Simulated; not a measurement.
# RbOs2: what a guessed cell relaxes into

Aim: relax a trial structure of RbOs2 and see where it ends.

Method: DFT PBE, scalar-relativistic, plane waves, PAW.

## Step 1: The structure to begin with

The structure is trigonal, space group P-3m1 (No. 164). Conventional cell: a = 3.993 Å, b = 3.993 Å, c = 8.450 Å, α = 90.00°, β = 90.00°, γ = 120.00°. Around Rb (site symmetry -3m) lie 6 Os at 3.88 Å and 6 Rb at 3.99 Å. Around Os (site symmetry 3m) lie 3 Os at 3.18 Å.

As a file:

```xyz
3
Lattice="3.9929 0.0000 0.0000 -1.9964 3.4579 0.0000 0.0000 0.0000 8.4499" Properties=species:S:1:pos:R:3 pbc="T T T"
Rb    0.0000    0.0000    0.0000
Os    1.9964    1.1526    5.3230
Os    0.0000    2.3053    3.1269
```

Recipe of the guess: close-packed layers stacked ABC|A (P-3m1, No. 164). Lengths come from tabulated atomic sizes and are only a guess.

## Step 2: A first look at the guess

File input.yaml:

```yaml
crystal:
  lattice:
    - [3.99289518, 0.0, 0.0]
    - [-1.99644759, 3.45794866, 0.0]
    - [0.0, 0.0, 8.44989946]
  atoms:
    - { symbol: Rb, position: [0.0, 0.0, 0.0] }
    - { symbol: Os, position: [0.66666667, 0.33333333, 0.62994784] }
    - { symbol: Os, position: [0.33333333, 0.66666667, 0.37005216] }
basis:
  ecutwfc: 420
kpoints:
  mp_grid: { grid: [6, 6, 2] }
hamiltonian:
  xc: pbe
scf:
  occupations: { method: gaussian, width: 0.1 }
  lower_state_search: "off"
output:
  forces: true
  stress: true
  eigenvalues: true
```

The run is started by

```console
$ dft run input.yaml --threads 1 --pin off --max-ram 2048MiB --backend cpu --events-out ev --progress --plain --runs-dir out
```

Standard output, shortened:

```text
[...]
SCF converged after 8 iterations
Free energy (F): -26025.225257 eV
[...]
E sigma→0 (E₀):  -26025.185215 eV
Entropy (-TS):   -0.080084 eV (-26.695 meV/atom)
Fermi energy:    6.254144 eV
[...]
--- Forces (eV/Å), atoms counted from 1 ---
  atom   1  Rb    -0.00000000     0.00000000     0.00000000
  atom   2  Os    -0.00000000     0.00000000    -3.86929631
  atom   3  Os     0.00000000    -0.00000000     3.86929631
[...]
--- Stress (GPa, compression-positive) ---
      -15.167908       0.000000      -0.000000
        0.000000     -15.167908       0.000000
       -0.000000      -0.000000     -15.357365
  P = ⅓ Tr σ = -15.2311 GPa (-152.311 kbar)
--- Band table (eV; the first three rows and the last of 14) ---
  k-point 0: bands = ["-79.1067", "-79.1022", "-38.5440", "-38.5440", "-38.5168", "-38.5168", "-38.4368", "-38.3773", "-21.4129", "-5.4264", "-5.2952", "-5.2952", "1.8521", "4.1032", "4.9721", "4.9721", "5.2177", "5.2177", "5.4996", "5.7745", "6.2528", "6.2528", "6.7468", "6.7468", "6.9905"]
[...]
```

It took 2.8 s on 1 thread of Arm Neoverse V1, shared host; peak memory 0.34 GiB.

The probe gives pressure -15.2 GPa, largest force 3.87 eV/Å, gap on this mesh none (metal). A cheap, loose relaxation comes first.

## Step 3: A loose first relaxation

input.yaml, as its differences from that of step 2:

```diff
@@ -22 +22,6 @@
   eigenvalues: true
+relax:
+  adjacent_minimum: "off"
+  f_tol: 0.04
+  max_steps: 70
+  cell: { stress_tol: 0.4 }
```

The run is started by

```console
$ dft run input.yaml --threads 1 --pin off --max-ram 2048MiB --backend cpu --events-out ev --progress --plain --runs-dir out
```

Standard output:

```text
Warning: RAYON_NUM_THREADS=1 ignored (pool sized by the plan → 1); use --threads N
Engine: dft, aarch64-unknown-linux-gnu
Pseudopotentials: kind: paw
Pseudopotential: Rb, paw, valence charge 9, recommended cutoff 420 eV (normal), Rb.paw
Pseudopotential: Os, paw, valence charge 16, recommended cutoff 420 eV (normal), Os.paw
Functional definition: PBE
  parameter kappa = 0.804
  parameter beta = 0.06672455060314922
  exchange = pbe_x(kappa = kappa, mu = beta*pi^2/3)
  correlation = pbe_c(beta = beta)
Crystal: 3 atoms, lattice volume = 116.670 Å³
Basis set: ecut = 420 eV, 2321 PW (Γ), exchange–correlation on 54×54×120 points (8 copies of the dense FFT grid, shifted against one another)
Bands: 25, of which v1, the nominal top of the filled ones, is band 21 counted from 1 (20 counted from 0)
Symmetry: 12 space group operations
Space group: P-3m1 (ITA 164), of the structure as read, at distance tolerance 4.9e-5 Å
k-points: 14 of 72
Non-local potential: Rb, projectors of the file, l = 0: 3, l = 1: 2, l = 2: 2
Non-local potential: Os, projectors of the file, l = 0: 3, l = 1: 2, l = 2: 2, l = 3: 1
PAW form: soft (Blöchl's): semilocal exchange-correlation on the pseudo side does not see the compensation charge
PAW one-centre angular grid: Rb, 110 points (default); XC on 64 Gauss nodes
PAW one-centre angular grid: Os, 590 points (default); XC on 64 Gauss nodes
Initial density: superposition of atomic densities (neutral atoms: chi_scale 0, normalization atom), corrected by the library's trained network
Initial wavefunctions: pseudopotential atomic-orbital guess
Functional: x = pbe(κ = 0.804, μ = 0.2195149727645171), c = pbe(β = 0.06672455060314922)
SCF iter   1: F=—  HF=-26025.224433 eV  |F-HF|=—  |Δ(HF+E_count)|=         —  Δρ=9.07e-3  dr2=4.37e-2  ethr=1.77e-3  ⟨swp⟩=6.1  Hψ=1462  notcnv=0
preconditioner: auto → LDOS  [metal: Δε(μ)=0.011 eV  Ē_g=4.720 eV  σ=0.100 eV  W_gap=0.06  n_scr=24 (ndim 8)  ℏωp=16.5 eV  f_vac=0.012  D(μ)=15.63/eV (n_scr^D=246)  β→1.0]
SCF iter   2: F=—  HF=-26025.231949 eV  |F-HF|=—  |Δ(HF+E_count)|=   7.52e-3  Δρ=6.62e-3  dr2=5.50e-2  ethr=1.07e-4  ⟨swp⟩=2.0  Hψ=619  notcnv=0
SCF iter   3: F=—  HF=-26025.228407 eV  |F-HF|=—  |Δ(HF+E_count)|=   3.54e-3  Δρ=4.77e-3  dr2=1.88e-2  ethr=1.07e-4  ⟨swp⟩=2.0  Hψ=469  notcnv=0
SCF iter   4: F=—  HF=-26025.225402 eV  |F-HF|=—  |Δ(HF+E_count)|=   3.01e-3  Δρ=8.35e-4  dr2=1.23e-3  ethr=4.59e-5  ⟨swp⟩=1.0  Hψ=350  notcnv=0
SCF iter   5: F=—  HF=-26025.225258 eV  |F-HF|=—  |Δ(HF+E_count)|=   1.43e-4  Δρ=1.91e-4  dr2=3.27e-5  ethr=3.00e-6  ⟨swp⟩=2.0  Hψ=458  notcnv=0
SCF iter   6: F=—  HF=-26025.225256 eV  |F-HF|=—  |Δ(HF+E_count)|=   2.28e-6  Δρ=3.12e-5  dr2=3.21e-6  ethr=7.98e-8  ⟨swp⟩=2.1  Hψ=501  notcnv=0
SCF iter   7: F=—  HF=-26025.225257 eV  |F-HF|=—  |Δ(HF+E_count)|=   7.29e-7  Δρ=1.31e-5  dr2=5.65e-7  ethr=7.84e-9  ⟨swp⟩=2.6  Hψ=511  notcnv=0
SCF iter   8: F=-26025.225257 eV  HF=-26025.225257 eV  |F-HF|=1.73e-8  |Δ(HF+E_count)|=   2.51e-8  Δρ=3.54e-6  dr2=3.26e-8  ethr=2.44e-10  ⟨swp⟩=4.9  Hψ=1375  notcnv=0
SCF 1 converged in 8 iterations: F = -26025.225257 eV  dr2 = 3.26e-8
relax step   1: F+E_penalty+E_count = -26025.22525689 eV  Δ(F+E_penalty+E_count) = +0.000e0 eV  max|allowed force component| = 3.869e0 eV/Å  Δτ_max = 0.0000 Å  P = -15.231 GPa  Ω = 116.670 Å³  (8 SCF iters, dr2 threshold 1.00e-7 eV, accepted)
Crystal: 3 atoms, lattice volume = 107.259 Å³
Basis set: ecut = 420 eV, 2103 PW (Γ), exchange–correlation on 54×54×120 points (8 copies of the dense FFT grid, shifted against one another)
Initial density: handed on by an earlier stage of this run
Initial wavefunctions: those handed on with the density
iter 1 solved again at ethr=2.14e-3 eV; its pass at ethr=3.10e-3 eV (dr2=8.78e-1 eV) is discarded
SCF iter   1: F=—  HF=-26028.119627 eV  |F-HF|=—  |Δ(HF+E_count)|=         —  Δρ=1.98e-2  dr2=8.88e-1  ethr=2.14e-3  ⟨swp⟩=1.0  Hψ=1838  notcnv=0
preconditioner: auto → LDOS  [metal: Δε(μ)=0.060 eV  Ē_g=5.376 eV  σ=0.100 eV  W_gap=0.32  n_scr=24 (ndim 8)  ℏωp=17.2 eV  f_vac=0.014  D(μ)=9.37/eV (n_scr^D=124)  β→1.0]
SCF iter   2: F=—  HF=-26028.130940 eV  |F-HF|=—  |Δ(HF+E_count)|=   1.13e-2  Δρ=3.35e-2  dr2=9.77e-1  ethr=2.14e-3  ⟨swp⟩=2.1  Hψ=520  notcnv=0
preconditioner: auto → Kerker (q_TF=auto, 2.324 Å⁻¹)  [metal: Δε(μ)=0.003 eV  Ē_g=5.276 eV  σ=0.100 eV  W_gap=0.01  n_scr=24 (ndim 8)  ℏωp=17.2 eV  f_vac=0.009  D(μ)=17.93/eV (n_scr^D=308)  β→0.5]
SCF iter   3: F=—  HF=-26028.008903 eV  |F-HF|=—  |Δ(HF+E_count)|=   1.22e-1  Δρ=7.80e-3  dr2=4.81e-2  ethr=2.14e-3  ⟨swp⟩=1.6  Hψ=449  notcnv=0
SCF iter   4: F=—  HF=-26028.003891 eV  |F-HF|=—  |Δ(HF+E_count)|=   5.01e-3  Δρ=2.22e-3  dr2=9.58e-3  ethr=1.17e-4  ⟨swp⟩=1.0  Hψ=358  notcnv=0
SCF iter   5: F=—  HF=-26028.002537 eV  |F-HF|=—  |Δ(HF+E_count)|=   1.35e-3  Δρ=7.28e-4  dr2=2.30e-3  ethr=2.34e-5  ⟨swp⟩=2.9  Hψ=480  notcnv=0
SCF iter   6: F=—  HF=-26028.002147 eV  |F-HF|=—  |Δ(HF+E_count)|=   3.90e-4  Δρ=2.97e-4  dr2=1.90e-4  ethr=5.61e-6  ⟨swp⟩=1.9  Hψ=418  notcnv=0
SCF iter   7: F=—  HF=-26028.002112 eV  |F-HF|=—  |Δ(HF+E_count)|=   3.46e-5  Δρ=8.27e-5  dr2=1.38e-5  ethr=4.63e-7  ⟨swp⟩=2.1  Hψ=449  notcnv=0
SCF iter   8: F=—  HF=-26028.002117 eV  |F-HF|=—  |Δ(HF+E_count)|=   5.26e-6  Δρ=3.72e-5  dr2=1.27e-6  ethr=3.38e-8  ⟨swp⟩=2.0  Hψ=511  notcnv=0
SCF iter   9: F=-26028.002118 eV  HF=-26028.002118 eV  |F-HF|=1.92e-8  |Δ(HF+E_count)|=   5.36e-7  Δρ=7.69e-6  dr2=8.28e-8  ethr=7.32e-10  ⟨swp⟩=6.5  Hψ=1456  notcnv=0
SCF 2 converged in 9 iterations: F = -26028.002118 eV  dr2 = 8.28e-8
relax step   2: F+E_penalty+E_count = -26028.00211793 eV  Δ(F+E_penalty+E_count) = -2.777e0 eV  max|allowed force component| = 5.944e0 eV/Å  Δτ_max = 0.1950 Å  P = -16.077 GPa  Ω = 107.259 Å³  energy of the carried Pulay correction = +7.201e-4 eV  (9 SCF iters, dr2 threshold 3.00e-7 eV, accepted)
Crystal: 3 atoms, lattice volume = 102.406 Å³
Basis set: ecut = 420 eV, 2007 PW (Γ), exchange–correlation on 54×54×120 points (8 copies of the dense FFT grid, shifted against one another)
iter 1 solved again at ethr=6.94e-4 eV; its pass at ethr=3.10e-3 eV (dr2=2.85e-1 eV) is discarded
SCF iter   1: F=—  HF=-26030.894298 eV  |F-HF|=—  |Δ(HF+E_count)|=         —  Δρ=1.61e-2  dr2=2.90e-1  ethr=6.94e-4  ⟨swp⟩=1.0  Hψ=1820  notcnv=0
preconditioner: auto → LDOS  [metal: Δε(μ)=0.060 eV  Ē_g=6.087 eV  σ=0.100 eV  W_gap=0.32  n_scr=24 (ndim 8)  ℏωp=17.6 eV  f_vac=0.015  D(μ)=6.28/eV (n_scr^D=56)  β→1.0]
SCF iter   2: F=—  HF=-26030.859792 eV  |F-HF|=—  |Δ(HF+E_count)|=   3.45e-2  Δρ=5.68e-3  dr2=3.43e-2  ethr=6.94e-4  ⟨swp⟩=2.2  Hψ=582  notcnv=0
SCF iter   3: F=—  HF=-26030.854758 eV  |F-HF|=—  |Δ(HF+E_count)|=   5.03e-3  Δρ=2.09e-3  dr2=1.22e-2  ethr=8.35e-5  ⟨swp⟩=2.0  Hψ=697  notcnv=0  defer=1
SCF iter   4: F=—  HF=-26030.853141 eV  |F-HF|=—  |Δ(HF+E_count)|=   1.62e-3  Δρ=8.42e-4  dr2=1.29e-3  ethr=2.97e-5  ⟨swp⟩=1.6  Hψ=392  notcnv=0  defer=1
SCF iter   5: F=—  HF=-26030.853003 eV  |F-HF|=—  |Δ(HF+E_count)|=   1.38e-4  Δρ=1.77e-4  dr2=9.51e-5  ethr=3.15e-6  ⟨swp⟩=2.3  Hψ=518  notcnv=0  defer=1
SCF iter   6: F=—  HF=-26030.852991 eV  |F-HF|=—  |Δ(HF+E_count)|=   1.15e-5  Δρ=3.49e-5  dr2=2.39e-6  ethr=2.32e-7  ⟨swp⟩=2.0  Hψ=449  notcnv=0  defer=1
SCF iter   7: F=-26030.852992 eV  HF=-26030.852992 eV  |F-HF|=1.77e-8  |Δ(HF+E_count)|=   8.39e-7  Δρ=1.04e-5  dr2=1.31e-7  ethr=7.32e-10  ⟨swp⟩=6.8  Hψ=1461  notcnv=0
SCF 3 converged in 7 iterations: F = -26030.852992 eV  dr2 = 1.31e-7
relax step   3: F+E_penalty+E_count = -26030.85299232 eV  Δ(F+E_penalty+E_count) = -2.851e0 eV  max|allowed force component| = 5.900e0 eV/Å  Δτ_max = 0.1950 Å  P = -13.203 GPa  Ω = 102.406 Å³  energy of the carried Pulay correction = +1.116e-3 eV  (7 SCF iters, dr2 threshold 3.00e-7 eV, accepted)
[... from here on, the SCF cycles and remarks between the steps are left out ...]
relax step   4: F+E_penalty+E_count = -26032.44432941 eV  Δ(F+E_penalty+E_count) = -1.591e0 eV  max|allowed force component| = 5.635e-1 eV/Å  Δτ_max = 0.1966 Å  P = -3.810 GPa  Ω = 99.057 Å³  energy of the carried Pulay correction = +1.399e-3 eV  (7 SCF iters, dr2 threshold 3.00e-7 eV, accepted)
relax step   5: F+E_penalty+E_count = -26032.60425552 eV  Δ(F+E_penalty+E_count) = -1.599e-1 eV  max|allowed force component| = 6.513e-2 eV/Å  Δτ_max = 0.0062 Å  P = -1.402 GPa  Ω = 93.452 Å³  energy of the carried Pulay correction = +1.894e-3 eV  (6 SCF iters, dr2 threshold 3.00e-7 eV, accepted)
relax step   6: F+E_penalty+E_count = -26032.69059436 eV  Δ(F+E_penalty+E_count) = -8.634e-2 eV  max|allowed force component| = 2.452e-1 eV/Å  Δτ_max = 0.0251 Å  P = -0.449 GPa  Ω = 88.764 Å³  energy of the carried Pulay correction = +2.328e-3 eV  (7 SCF iters, dr2 threshold 3.00e-7 eV, accepted)
relax step   7: F+E_penalty+E_count = -26032.74133349 eV  Δ(F+E_penalty+E_count) = -5.074e-2 eV  max|allowed force component| = 2.387e-1 eV/Å  Δτ_max = 0.0035 Å  P = +0.802 GPa  Ω = 85.134 Å³  energy of the carried Pulay correction = +2.679e-3 eV  (7 SCF iters, dr2 threshold 3.00e-7 eV, accepted)
relax step   8: F+E_penalty+E_count = -26032.77650206 eV  Δ(F+E_penalty+E_count) = -3.517e-2 eV  max|allowed force component| = 1.077e-1 eV/Å  Δτ_max = 0.0124 Å  P = +0.784 GPa  Ω = 82.761 Å³  energy of the carried Pulay correction = +2.914e-3 eV  (7 SCF iters, dr2 threshold 3.00e-7 eV, accepted)
relax step   9: F+E_penalty+E_count = -26032.78111050 eV  Δ(F+E_penalty+E_count) = -4.608e-3 eV  max|allowed force component| = 8.879e-2 eV/Å  Δτ_max = 0.0164 Å  P = -0.330 GPa  Ω = 84.943 Å³  energy of the carried Pulay correction = +2.697e-3 eV  (6 SCF iters, dr2 threshold 3.00e-7 eV, accepted)
relax step  10: F+E_penalty+E_count = -26032.78264357 eV  Δ(F+E_penalty+E_count) = -1.533e-3 eV  max|allowed force component| = 1.247e-1 eV/Å  Δτ_max = 0.0032 Å  P = -0.069 GPa  Ω = 84.537 Å³  energy of the carried Pulay correction = +2.737e-3 eV  (5 SCF iters, dr2 threshold 3.00e-7 eV, accepted)
relax step  11: F+E_penalty+E_count = -26032.92748697 eV  Δ(F+E_penalty+E_count) = -1.448e-1 eV  max|allowed force component| = 1.811e0 eV/Å  Δτ_max = 0.0741 Å  P = +2.097 GPa  Ω = 81.321 Å³  energy of the carried Pulay correction = +3.060e-3 eV  (6 SCF iters, dr2 threshold 3.00e-7 eV, accepted)
relax step  12: F+E_penalty+E_count = -26033.20966868 eV  Δ(F+E_penalty+E_count) = -2.822e-1 eV  max|allowed force component| = 6.998e-1 eV/Å  Δτ_max = 0.1947 Å  P = +3.390 GPa  Ω = 81.059 Å³  energy of the carried Pulay correction = +3.087e-3 eV  (7 SCF iters, dr2 threshold 3.00e-7 eV, accepted)
relax step  13: F+E_penalty+E_count = -26033.24518058 eV  Δ(F+E_penalty+E_count) = -3.551e-2 eV  max|allowed force component| = 5.547e-1 eV/Å  Δτ_max = 0.0075 Å  P = +1.390 GPa  Ω = 86.394 Å³  energy of the carried Pulay correction = +2.555e-3 eV  (6 SCF iters, dr2 threshold 3.00e-7 eV, accepted)
relax step  14: F+E_penalty+E_count = -26032.77379239 eV  Δ(F+E_penalty+E_count) = +4.714e-1 eV  max|allowed force component| = 2.752e0 eV/Å  Δτ_max = 0.1955 Å  P = -6.378 GPa  Ω = 88.141 Å³  energy of the carried Pulay correction = +2.387e-3 eV  (7 SCF iters, dr2 threshold 3.00e-7 eV, rejected (line search))
relax step  15: F+E_penalty+E_count = -26033.26351365 eV  Δ(F+E_penalty+E_count) = -1.833e-2 eV  max|allowed force component| = 6.170e-2 eV/Å  Δτ_max = 0.0242 Å  P = -1.218 GPa  Ω = 85.874 Å³  energy of the carried Pulay correction = +2.606e-3 eV  (8 SCF iters, accepted)
relax step  16: F+E_penalty+E_count = -26033.26170870 eV  Δ(F+E_penalty+E_count) = +1.805e-3 eV  max|allowed force component| = 4.322e-1 eV/Å  Δτ_max = 0.0256 Å  P = +0.550 GPa  Ω = 84.783 Å³  energy of the carried Pulay correction = +2.713e-3 eV  (5 SCF iters, dr2 threshold 3.00e-7 eV, rejected (line search))
relax step  17: F+E_penalty+E_count = -26033.27075341 eV  Δ(F+E_penalty+E_count) = -7.240e-3 eV  max|allowed force component| = 2.427e-2 eV/Å  Δτ_max = 0.0002 Å  P = -0.145 GPa  Ω = 85.407 Å³  energy of the carried Pulay correction = +2.652e-3 eV  (7 SCF iters, accepted)
Basis set: ecut = 420 eV, 1665 PW (Γ), exchange–correlation on 60×60×90 points (8 copies of the dense FFT grid, shifted against one another)
Initial wavefunctions: pseudopotential atomic-orbital guess (no wavefunctions were taken with the density)
iter 1 solved again at ethr=3.49e-7 eV; its pass at ethr=3.10e-3 eV (dr2=1.43e-4 eV) is discarded
SCF iter   1: F=—  HF=-26033.268330 eV  |F-HF|=—  |Δ(HF+E_count)|=         —  Δρ=3.31e-4  dr2=1.09e-5  ethr=3.49e-7  ⟨swp⟩=3.0  Hψ=2430  notcnv=0
preconditioner: auto → LDOS  [insulator: Δε(μ)=0.132 eV  Ē_g=6.963 eV  σ=0.100 eV  W_gap=0.61  n_scr=22 (ndim 8)  ℏωp=19.3 eV  f_vac=0.056  D(μ)=2.26/eV (n_scr^D=22)  ε∞_Penn≈8.7  β→1.0]
SCF iter   2: F=—  HF=-26033.268421 eV  |F-HF|=—  |Δ(HF+E_count)|=   9.00e-5  Δρ=4.03e-5  dr2=7.02e-7  ethr=2.66e-8  ⟨swp⟩=2.0  Hψ=639  notcnv=0
SCF iter   3: F=—  HF=-26033.268418 eV  |F-HF|=—  |Δ(HF+E_count)|=   2.18e-6  Δρ=1.34e-5  dr2=1.97e-7  ethr=1.71e-9  ⟨swp⟩=2.0  Hψ=639  notcnv=0
SCF iter   4: F=—  HF=-26033.268418 eV  |F-HF|=—  |Δ(HF+E_count)|=   4.94e-8  Δρ=2.23e-6  dr2=4.70e-9  ethr=4.80e-10  ⟨swp⟩=2.0  Hψ=456  notcnv=0
SCF iter   5: F=-26033.268418 eV  HF=-26033.268418 eV  |F-HF|=2.47e-10  |Δ(HF+E_count)|=   1.14e-9  Δρ=4.85e-7  dr2=3.15e-10  ethr=4.68e-12  ⟨swp⟩=5.2  Hψ=1228  notcnv=0
SCF 18 converged in 5 iterations: F = -26033.268418 eV  dr2 = 3.15e-10
relax step  18: F+E_penalty+E_count = -26033.26841829 eV  Δ(F+E_penalty+E_count) = +2.335e-3 eV  max|allowed force component| = 2.476e-2 eV/Å  Δτ_max = 0.0000 Å  P = -0.139 GPa  Ω = 85.407 Å³  stress off target by 2.87e-1 GPa  SCF on the basis re-selected at this cell (its energy is not comparable with the rows above)  (5 SCF iters)
basis re-selected at this cell: Δ(F+E_penalty+E_count) = +2.335e-3 eV, ΔP = +0.006 GPa vs the last step (what re-selecting the basis moved, of the pressure what is left beyond the Pulay correction that the steps carried, after the strain that the cell walked since its last selection, with what the two solves' SCF thresholds leave and, on support functions, any second-order correction that the steps lacked; it is no measure of the basis error at this ecutwfc). The dense FFT grid was sized anew with the basis: this SCF ran on 30×30×45 points, the steps before it on 27×27×60, so part of this shift can come from that change (see relax.cell in the input reference). This SCF's stress stands 2.87e-1 GPa from its target on what of the cell is left free (relax.cell.stress_tol is 4.00e-1 GPa) and its largest allowed force component is 2.48e-2 eV/Å (relax.f_tol is 4.00e-2 eV/Å): within both
SCF converged after 5 iterations
Free energy (F): -26033.268418 eV
Harris-Foulkes:  -26033.268418 eV  (|F-HF|=2.47e-10)
Internal energy: -26033.257126 eV  (E = F + TS)
E sigma→0 (E₀):  -26033.262772 eV
Entropy (-TS):   -0.011292 eV (-3.764 meV/atom)
Fermi energy:    9.946909 eV
--- Per-component energies (eV) ---
  E_band       = -646.005885
  E_kinetic    = 1310.777024
  E_local      = -4835.165104  (includes V_loc(G=0)·N_el)
  E_nonlocal   = 173.437335
  E_hartree    = 1929.993272
  E_xc         = -659.473358
  E_vxc        = -698.775253  (∫ρ·V_xc dr)
  E_paw        = -20641.866538  (= ΣΔE_a)
  E_vpaw       = -456.265563  (= ΣTr[D̂ρ^β])
  E_aug_tail   = -0.000132  (compensation charges beyond the density's cutoff)
  E_ewald      = -3310.959626
  E_smearing   = -0.011292  (= −TS)
  E_closure    = 0.000000  (closes the sum)
  Σ components = -26033.268418   (vs F -26033.268418, Δ=0.00e0)
--- Forces (eV/Å), atoms counted from 1 ---
  atom   1  Rb     0.00000000    -0.00000000     0.00000000
  atom   2  Os     0.00000000     0.00000000     0.02476333
  atom   3  Os    -0.00000000    -0.00000000    -0.02476333
  max |Σ_I F_I| component: 2.78e-17 eV/Å
--- Stress (GPa, compression-positive) ---
       -0.286915      -0.000000       0.000000
        0.000000      -0.286915      -0.000000
        0.000000      -0.000000       0.157158
  P = ⅓ Tr σ = -0.1389 GPa (-1.389 kbar)
--- Band table (eV; the first three rows and the last of 14) ---
  k-point 0: bands = ["-76.0659", "-75.8074", "-36.1074", "-36.1074", "-35.2948", "-35.0580", "-34.9005", "-34.9005", "-16.9345", "-1.0560", "-0.8495", "-0.8495", "3.4576", "6.5574", "6.5574", "7.1877", "7.3907", "7.3907", "8.9296", "8.9296", "9.6767", "11.0390", "11.0390", "11.3867", "12.8994"]
  k-point 1: bands = ["-76.0659", "-75.8074", "-36.1074", "-36.1074", "-35.2949", "-35.0580", "-34.9005", "-34.9005", "-16.9338", "-1.1480", "-0.8499", "-0.8499", "3.7825", "6.5422", "6.5422", "7.4070", "7.4070", "7.8181", "8.8738", "8.8738", "8.9399", "9.8510", "11.1235", "11.1235", "14.2802"]
  k-point 2: bands = ["-76.0509", "-75.8228", "-36.1340", "-36.0591", "-35.2716", "-35.1200", "-34.9124", "-34.8704", "-16.9224", "-1.0309", "-1.0083", "-0.8817", "3.9125", "6.0970", "6.2636", "7.1370", "7.4912", "7.7226", "8.5893", "9.1552", "9.5135", "10.8198", "11.3150", "12.0429", "13.3710"]
  k-point 13: bands = ["-75.9375", "-75.9375", "-36.2591", "-35.5910", "-35.5910", "-35.0951", "-35.0951", "-34.7318", "-16.8796", "-1.2505", "-1.2505", "-0.9424", "4.6684", "6.1901", "6.1901", "6.4225", "7.5800", "7.5800", "9.2047", "9.2047", "10.6631", "11.3769", "11.3769", "12.4191", "13.6151"]
--- Relaxed structure (17 steps of the walk, 15 accepted, 1 SCFs on fresh bases) ---
  F+E_penalty+E_count = -26033.26841829 eV   max|allowed force component| = 2.476e-2 eV/Å   (the final SCF, on the basis selected at the relaxed cell)
  cell:  # Å, volume = 85.4071 Å³
    - [4.049362952060341, 1.3541783494967832e-32, -8.100288186376144e-17]
    - [-2.0246814760301706, 3.5068511856278035, 4.050144093188072e-17]
    - [-1.7142103083490937e-16, 1.3321895456319799e-33, 6.0143653836823034]
  atoms:
    - { symbol: Rb, position: [5.946896246364965e-34, 1.5084261735829845e-34, 1.1975551099079437e-19] }
    - { symbol: Os, position: [0.6666666666666666, 0.3333333333333333, 0.5327636528174657] }
    - { symbol: Os, position: [0.3333333333333333, 0.6666666666666666, 0.46723634718253443] }
```

Run time: 43 s. Hardware: 1 thread of Arm Neoverse V1, shared host; peak memory 0.36 GiB.

Relaxation path:

```csv
step,E - E(step 1) (eV/cell),largest force component (eV/Å),pressure (GPa),volume (Å³)
1,0.0000,3.8693,-15.23,116.67
2,-2.7769,5.9437,-16.08,107.26
3,-5.6277,5.8996,-13.20,102.41
4,-7.2191,0.5635,-3.81,99.06
5,-7.3790,0.0651,-1.40,93.45
6,-7.4653,0.2452,-0.45,88.76
7,-7.5161,0.2387,0.80,85.13
8,-7.5512,0.1077,0.78,82.76
9,-7.5559,0.0888,-0.33,84.94
10,-7.5574,0.1247,-0.07,84.54
11,-7.7022,1.8109,2.10,81.32
12,-7.9844,0.6998,3.39,81.06
13,-8.0199,0.5547,1.39,86.39
14,-7.5485,2.7516,-6.38,88.14
15,-8.0383,0.0617,-1.22,85.87
16,-8.0365,0.4322,0.55,84.78
17,-8.0455,0.0243,-0.14,85.41
18,-8.0432,0.0248,-0.14,85.41
```

Step 1 is the start. Step 18 repeats the geometry before it on a plane-wave basis chosen anew for that cell, so its energy need not be comparable with the rows above. Steps 14, 16 were tried and not accepted.

|  | before | after | change |
| --- | --- | --- | --- |
| a (Å) | 3.993 | 4.049 | +1.4 % |
| b (Å) | 3.993 | 4.049 | +1.4 % |
| c (Å) | 8.450 | 6.014 | -28.8 % |
| volume (Å³/atom) | 38.89 | 28.47 | -26.8 % |
| shortest distance (Å) | 3.184 | 2.371 | -25.5 % |
| space group (0.01 Å) | P-3m1 | P-3m1 | same |

The run keeps the 12 symmetry operations of the start, so it could not have lowered the symmetry.

(Part 1 of 2 ends here.)
